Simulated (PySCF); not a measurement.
# MoO3F−: NMR shieldings, spin-spin couplings, relativistic core levels, part 2 of 2

PySCF 2.14.0. Atoms count from 0. The steps go on from the part before.

## 6. NMR shieldings: PBE0/pcJ-1 Mo:dyall-v2z, spin-free

What the job is given:

```
{"job": {"kind": "hnmr", "xc": "PBE0", "basis": {"default": "pcJ-1", "Mo": "dyall-v2z"}, "rel": "sf"}, "charge": -1, "multiplicity": 1}
Mo     0.032555     0.013991     0.005944
O     -0.017429    -0.101028     1.715205
O      1.658039     0.129423    -0.523595
O     -0.848196     1.389872    -0.512183
F     -0.750118    -1.542739    -0.747482
```

With the program's defaults for keys left out, this is: PBE0/pcJ-1 Mo:dyall-v2z GIAO NMR shielding, spin-free X2C, Gaussian nuclei, gas phase.

Log:

```text
spin-free SCF
coarse grid: 29016 points
cycle   1  E = -4372.0395831388  dE =  1.143e+00  |g| = 3.103e+00  |ddm| = 2.172e+00
cycle   2  E = -4355.8080521773  dE =  1.623e+01  |g| = 1.005e+01  |ddm| = 6.766e+00
cycle   3  E = -4373.2473267483  dE = -1.744e+01  |g| = 2.013e+00  |ddm| = 5.391e+00
cycle   4  E = -4373.7020979970  dE = -4.548e-01  |g| = 1.074e+00  |ddm| = 9.218e-01
cycle   5  E = -4373.8719167709  dE = -1.698e-01  |g| = 2.476e-01  |ddm| = 3.911e-01
cycle   6  E = -4373.8773069076  dE = -5.390e-03  |g| = 1.288e-01  |ddm| = 6.467e-02
cycle   7  E = -4373.8798283075  dE = -2.521e-03  |g| = 3.410e-02  |ddm| = 5.310e-02
cycle   8  E = -4373.8798881989  dE = -5.989e-05  |g| = 2.902e-02  |ddm| = 2.713e-02
cycle   9  E = -4373.8800480000  dE = -1.598e-04  |g| = 1.902e-03  |ddm| = 1.399e-02
cycle  10  E = -4373.8800485785  dE = -5.785e-07  |g| = 3.671e-04  |ddm| = 1.183e-03
final grid: 59632 points
cycle  11  E = -4373.8800189958  dE = -1.408e-06  |g| = 2.076e-03  |ddm| = 9.451e-04
cycle  12  E = -4373.8800188883  dE =  1.075e-07  |g| = 9.478e-04  |ddm| = 6.656e-04
cycle  13  E = -4373.8800183634  dE =  5.249e-07  |g| = 2.046e-03  |ddm| = 1.225e-03
cycle  14  E = -4373.8800190215  dE = -6.581e-07  |g| = 2.243e-04  |ddm| = 8.392e-04
cycle  15  E = -4373.8800190284  dE = -6.921e-09  |g| = 4.028e-05  |ddm| = 9.839e-05
converged SCF energy = -4373.8800190284
check of the scalar solution
cycle   1  E = -4373.8800190284  dE = -4.374e+03  |FDS-SDF| = 4.028e-05
cycle   2  E = -4373.8800190281  dE =  3.602e-10  |FDS-SDF| = 6.573e-05
converged, E = -4373.8800190281

Field gradients (au) and densities at the nuclei (bohr^-3)
atom        Vxx        Vyy        Vzz        centre      nuclear mean
  0 Mo    -0.2372    -0.2448     0.4820      89384.579      87964.586
  1 O     -0.0720    -0.3580     0.4300        311.546        311.535
  2 O     -0.0728    -0.3584     0.4312        311.546        311.536
  3 O     -0.0721    -0.3585     0.4307        311.546        311.535
  4 F     -0.4130    -0.4139     0.8269        449.425        449.406
without picture change
  0 Mo                           0.4190                    173390.053

Core orbital energies (eV)
atom   shell        mean    spread
  0 Mo 1s       -19869.985   0.000
  0 Mo 2s        -2824.970   0.000
  0 Mo 3s         -488.427   0.000
  0 Mo 4s          -67.120   0.000
  0 Mo 2p        -2524.374   0.003
  0 Mo 3p         -389.090   0.026
  0 Mo 4p          -40.000   0.137
  0 Mo 3d         -227.230   0.034

Shielding tensors (ppm)
atom      isotropic    diamagn.    paramagn.     s11        s22        s33       span
  0 Mo     -661.88     4021.16    -4683.04    -731.22    -726.62    -527.82     203.40
  1 O      -503.23      409.72     -912.96    -985.06    -342.97    -181.67     803.39
  2 O      -503.31      409.70     -913.02    -984.94    -342.71    -182.30     802.64
  3 O      -503.40      409.72     -913.12    -985.42    -342.73    -182.05     803.37
  4 F       274.00      481.25     -207.25     256.76     282.43     282.81      26.05
```

Run time: 34 s. Hardware: 1 thread of Arm Neoverse V1, shared host; peak memory 1.1 GiB.

## 7. NMR shieldings: PBE0/pcJ-1 Mo:dyall-v2z, non-relativistic

What the job is given:

```
{"job": {"kind": "hnmr", "xc": "PBE0", "basis": {"default": "pcJ-1", "Mo": "dyall-v2z"}, "rel": "nr"}, "charge": -1, "multiplicity": 1}
Mo     0.032555     0.013991     0.005944
O     -0.017429    -0.101028     1.715205
O      1.658039     0.129423    -0.523595
O     -0.848196     1.389872    -0.512183
F     -0.750118    -1.542739    -0.747482
```

Method: PBE0/pcJ-1 Mo:dyall-v2z GIAO NMR shielding, non-relativistic, Gaussian nuclei, gas phase.

Log:

```text
non-relativistic SCF
coarse grid: 29016 points
cycle   1  E = -4300.6361676393  dE = -6.040e+01  |g| = 5.413e+00  |ddm| = 2.453e+00
cycle   2  E = -4283.5179550814  dE =  1.712e+01  |g| = 1.080e+01  |ddm| = 6.962e+00
cycle   3  E = -4301.8362454887  dE = -1.832e+01  |g| = 2.131e+00  |ddm| = 6.510e+00
cycle   4  E = -4301.8539306128  dE = -1.769e-02  |g| = 2.354e+00  |ddm| = 1.931e+00
cycle   5  E = -4302.7025940971  dE = -8.487e-01  |g| = 3.997e-01  |ddm| = 7.995e-01
cycle   6  E = -4302.7197269446  dE = -1.713e-02  |g| = 1.931e-01  |ddm| = 1.728e-01
cycle   7  E = -4302.7252235092  dE = -5.497e-03  |g| = 5.193e-02  |ddm| = 8.927e-02
cycle   8  E = -4302.7255320422  dE = -3.085e-04  |g| = 3.145e-02  |ddm| = 3.049e-02
cycle   9  E = -4302.7257167011  dE = -1.847e-04  |g| = 5.216e-03  |ddm| = 1.608e-02
cycle  10  E = -4302.7257208902  dE = -4.189e-06  |g| = 9.867e-04  |ddm| = 2.134e-03
final grid: 59632 points
cycle  11  E = -4302.7256597319  dE =  2.996e-07  |g| = 2.139e-03  |ddm| = 1.784e-03
cycle  12  E = -4302.7256534769  dE =  6.255e-06  |g| = 6.665e-03  |ddm| = 3.594e-03
cycle  13  E = -4302.7256604234  dE = -6.946e-06  |g| = 4.621e-04  |ddm| = 2.659e-03
cycle  14  E = -4302.7256604551  dE = -3.171e-08  |g| = 1.118e-04  |ddm| = 2.648e-04
cycle  15  E = -4302.7256604567  dE = -1.639e-09  |g| = 4.918e-05  |ddm| = 6.402e-05
converged SCF energy = -4302.7256604567
check of the scalar solution
cycle   1  E = -4302.7256604568  dE = -4.303e+03  |FDS-SDF| = 4.918e-05
cycle   2  E = -4302.7256604560  dE =  7.303e-10  |FDS-SDF| = 8.369e-05
converged, E = -4302.7256604560

Field gradients (au) and densities at the nuclei (bohr^-3)
atom        Vxx        Vyy        Vzz        centre      nuclear mean
  0 Mo    -0.1506    -0.1580     0.3086      51331.726      51201.923
  1 O     -0.0325    -0.3749     0.4074        308.989        308.976
  2 O     -0.0333    -0.3752     0.4085        308.990        308.977
  3 O     -0.0326    -0.3754     0.4080        308.990        308.977
  4 F     -0.3914    -0.3924     0.7838        444.677        444.651

Core orbital energies (eV)
atom   shell        mean    spread
  0 Mo 1s       -19398.246   0.000
  0 Mo 2s        -2711.371   0.000
  0 Mo 3s         -466.863   0.000
  0 Mo 4s          -63.391   0.000
  0 Mo 2p        -2495.297   0.001
  0 Mo 3p         -383.369   0.040
  0 Mo 4p          -39.110   0.181
  0 Mo 3d         -230.678   0.047

Shielding tensors (ppm)
atom      isotropic    diamagn.    paramagn.     s11        s22        s33       span
  0 Mo     -846.16     3995.37    -4841.53    -933.72    -929.25    -675.52     258.21
  1 O      -554.28      409.67     -963.96   -1053.43    -375.62    -233.81     819.63
  2 O      -554.31      409.65     -963.96   -1053.18    -375.22    -234.54     818.65
  3 O      -554.47      409.67     -964.14   -1053.83    -375.35    -234.24     819.59
  4 F       266.86      481.45     -214.60     241.22     279.50     279.86      38.64
```

Wall time 31 s (1 thread of Arm Neoverse V1, shared host); peak memory 1.1 GiB.

## 8. Spin-spin couplings: PBE0/pcJ-1 Mo:dyall-v2z, non-relativistic

What the job is given:

```
{"job": {"kind": "hj", "xc": "PBE0", "basis": {"default": "pcJ-1", "Mo": "dyall-v2z"}, "rel": "nr", "atoms": [0]}, "charge": -1, "multiplicity": 1}
Mo     0.032555     0.013991     0.005944
O     -0.017429    -0.101028     1.715205
O      1.658039     0.129423    -0.523595
O     -0.848196     1.389872    -0.512183
F     -0.750118    -1.542739    -0.747482
```

Level: PBE0/pcJ-1 Mo:dyall-v2z indirect spin-spin coupling, non-relativistic, Gaussian nuclei, gas phase.

Log:

```text
non-relativistic SCF
coarse grid: 29016 points
cycle   1  E = -4300.6361676393  dE = -6.040e+01  |g| = 5.413e+00  |ddm| = 2.453e+00
cycle   2  E = -4283.5179550814  dE =  1.712e+01  |g| = 1.080e+01  |ddm| = 6.962e+00
cycle   3  E = -4301.8362454887  dE = -1.832e+01  |g| = 2.131e+00  |ddm| = 6.510e+00
cycle   4  E = -4301.8539306128  dE = -1.769e-02  |g| = 2.354e+00  |ddm| = 1.931e+00
cycle   5  E = -4302.7025940971  dE = -8.487e-01  |g| = 3.997e-01  |ddm| = 7.995e-01
cycle   6  E = -4302.7197269446  dE = -1.713e-02  |g| = 1.931e-01  |ddm| = 1.728e-01
cycle   7  E = -4302.7252235092  dE = -5.497e-03  |g| = 5.193e-02  |ddm| = 8.927e-02
cycle   8  E = -4302.7255320422  dE = -3.085e-04  |g| = 3.145e-02  |ddm| = 3.049e-02
cycle   9  E = -4302.7257167011  dE = -1.847e-04  |g| = 5.216e-03  |ddm| = 1.608e-02
cycle  10  E = -4302.7257208902  dE = -4.189e-06  |g| = 9.867e-04  |ddm| = 2.134e-03
final grid: 59632 points
cycle  11  E = -4302.7256597319  dE =  2.996e-07  |g| = 2.139e-03  |ddm| = 1.784e-03
cycle  12  E = -4302.7256534769  dE =  6.255e-06  |g| = 6.665e-03  |ddm| = 3.594e-03
cycle  13  E = -4302.7256604234  dE = -6.946e-06  |g| = 4.621e-04  |ddm| = 2.659e-03
cycle  14  E = -4302.7256604551  dE = -3.171e-08  |g| = 1.118e-04  |ddm| = 2.648e-04
cycle  15  E = -4302.7256604567  dE = -1.639e-09  |g| = 4.918e-05  |ddm| = 6.402e-05
converged SCF energy = -4302.7256604567
two-component SCF
cycle   1  E = -4302.7256604567  dE = -4.303e+03  |FDS-SDF| = 4.918e-05
cycle   2  E = -4302.7256604561  dE =  6.376e-10  |FDS-SDF| = 8.369e-05
converged, E = -4302.7256604561

Indirect spin-spin couplings
  i        j     bonds      J/Hz   K/1e19 T2/J   anisotropy/Hz
  0  95Mo   1  17O    1       37.79      354.34       101.3
  0  95Mo   2  17O    1       37.88      355.19       101.4
  0  95Mo   3  17O    1       37.81      354.49       101.4
  0  95Mo   4  19F    1     -135.52      183.08      -624.6
```

Run time: 65 s. Hardware: 1 thread of Arm Neoverse V1, shared host; peak memory 0.83 GiB.

## 9. Shieldings side by side

| run | Mo0 | O3 | O1 | O2 | F4 | time |
| --- | --- | --- | --- | --- | --- | --- |
| step 3, PBE0/pcJ-1 Mo:dyall-v2z, spin–orbit | -256.6 | -498.4 | -498.2 | -498.3 | 280.1 | 2.5 min |
| step 6, PBE0/pcJ-1 Mo:dyall-v2z, spin-free | -661.9 | -503.4 | -503.2 | -503.3 | 274.0 | 34 s |
| step 7, PBE0/pcJ-1 Mo:dyall-v2z, non-relativistic | -846.2 | -554.5 | -554.3 | -554.3 | 266.9 | 31 s |

## 10. What came out

The summary covers parts 1 to 2.

```
                                                                     quantity                                                      value
                                                                  point group                                                        C3v
                                         rotational constants (main isotopes)                                       4.01, 3.46, 3.46 GHz
energy from spin-orbit coupling (step 3, PBE0/pcJ-1 Mo:dyall-v2z, spin–orbit)                                                 -0.2624 Eh
                     shieldings (step 3, PBE0/pcJ-1 Mo:dyall-v2z, spin–orbit)  Mo0 -256.6, O1 -498.2, O2 -498.3, O3 -498.4, F4 280.1 ppm
energy from spin-orbit coupling (step 4, PBE0/pcJ-1 Mo:dyall-v2z, spin–orbit)                                                 -0.2624 Eh
       largest reduced coupling (step 4, PBE0/pcJ-1 Mo:dyall-v2z, spin–orbit)                     Mo0–O2: J = 42.8 Hz, K = 401·10¹⁹ T²/J
       Mo0 3d5/2 binding energy (step 5, PBE0/pcJ-1 Mo:dyall-v2z, spin–orbit)                                   233.0 eV, 3d3/2 236.3 eV
energy from spin-orbit coupling (step 5, PBE0/pcJ-1 Mo:dyall-v2z, spin–orbit)                                                 -0.2624 Eh
                      shieldings (step 6, PBE0/pcJ-1 Mo:dyall-v2z, spin-free)  Mo0 -661.9, O1 -503.2, O2 -503.3, O3 -503.4, F4 274.0 ppm
               shieldings (step 7, PBE0/pcJ-1 Mo:dyall-v2z, non-relativistic)  Mo0 -846.2, O1 -554.3, O2 -554.3, O3 -554.5, F4 266.9 ppm
 largest reduced coupling (step 8, PBE0/pcJ-1 Mo:dyall-v2z, non-relativistic)                     Mo0–O2: J = 37.9 Hz, K = 355·10¹⁹ T²/J
```

**Reading.** The start was shaken at random, so part of the energy gained undoes that. Over 9 steps the energy fell by 1.076 eV; of the close pairs, Mo0–O2 changed most, 1.563 to 1.713 Å. No frequency check was run at this level, so the end point may be a saddle. Couplings to heavy atoms from non-relativistic runs lack large relativistic terms. Mo0 moves most between the runs, by 590 ppm; the labels say what changes from run to run.
